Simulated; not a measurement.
Run this with the program through its Python package and show what comes out.

Contents of `clhin.xyz`:
```text
3

Cl   -1.85010    0.53830   -0.96240
In    0.44900    0.32070    0.28340
H     1.39020   -0.92370    0.66580
```

`clhin.py`:
```python
"""Does a wider search find a lower mean-field state of ClHIn?"""

import dft as az
import numpy as np


def main() -> None:
    system = az.Crystal.molecule_from_extxyz("clhin.xyz")
    symbols = [site.symbol for site in system.cartesian_sites]

    start = np.array([site.position_ang for site in system.cartesian_sites])
    for factor in [1.0, 1.3]:
        xyz = (start - start.mean(axis=0)) * factor
        scaled = az.Crystal.molecule()
        for symbol, place in zip(symbols, xyz):
            scaled = scaled.atom(symbol, place.tolist())
        model = (
            scaled.calculation()
            .basis(gaussian="def2-TZVP")
            .functional("HF")
            .spin("collinear", total=1)
        )
        for search in ("off", "standard"):
            try:
                summary = model.scf(lower_state_search=search).run(threads=1).report
            except az.DftError as error:
                print(f"x{factor} search {search}: {type(error).__name__}")
                continue
            state = summary["mean_field"]["state"]
            print(f"all distances x{factor}, search {search:8s} E = {summary['free_energy_ev']:.5f} eV  <S^2> = {abs(state['spin_squared']):.3f}  other states met: {len(summary['mean_field']['others'])}")


if __name__ == "__main__":
    main()
```

```console
$ python clhin.py
all distances x1.0, search off      E = -17668.81027 eV  <S^2> = 0.764  other states met: 0
all distances x1.0, search standard E = -17668.81027 eV  <S^2> = 0.764  other states met: 0
all distances x1.3, search off      E = -17667.22456 eV  <S^2> = 0.859  other states met: 0
all distances x1.3, search standard E = -17667.22456 eV  <S^2> = 0.859  other states met: 9
```

Caveats:
- Total energies depend on the basis set; only differences at equal settings carry meaning.
- The count of other states can hold repeated and symmetry-equivalent ends of the search; scaling all distances is a test, and for more than two atoms no physical path.
- The structure is a rough, unrelaxed start.
- def2 sets replace the cores of elements past krypton by effective core potentials.
- The run takes the species as open-shell (spin multiplicity 2), which needn't be its ground state.
- The expectation value of S² is noticeably off S(S+1) in at least one run, so that state is spin-contaminated.
- Timing: 15 s on 1 thread of Arm Neoverse V2 (shared host), peak memory 0.32 GiB.
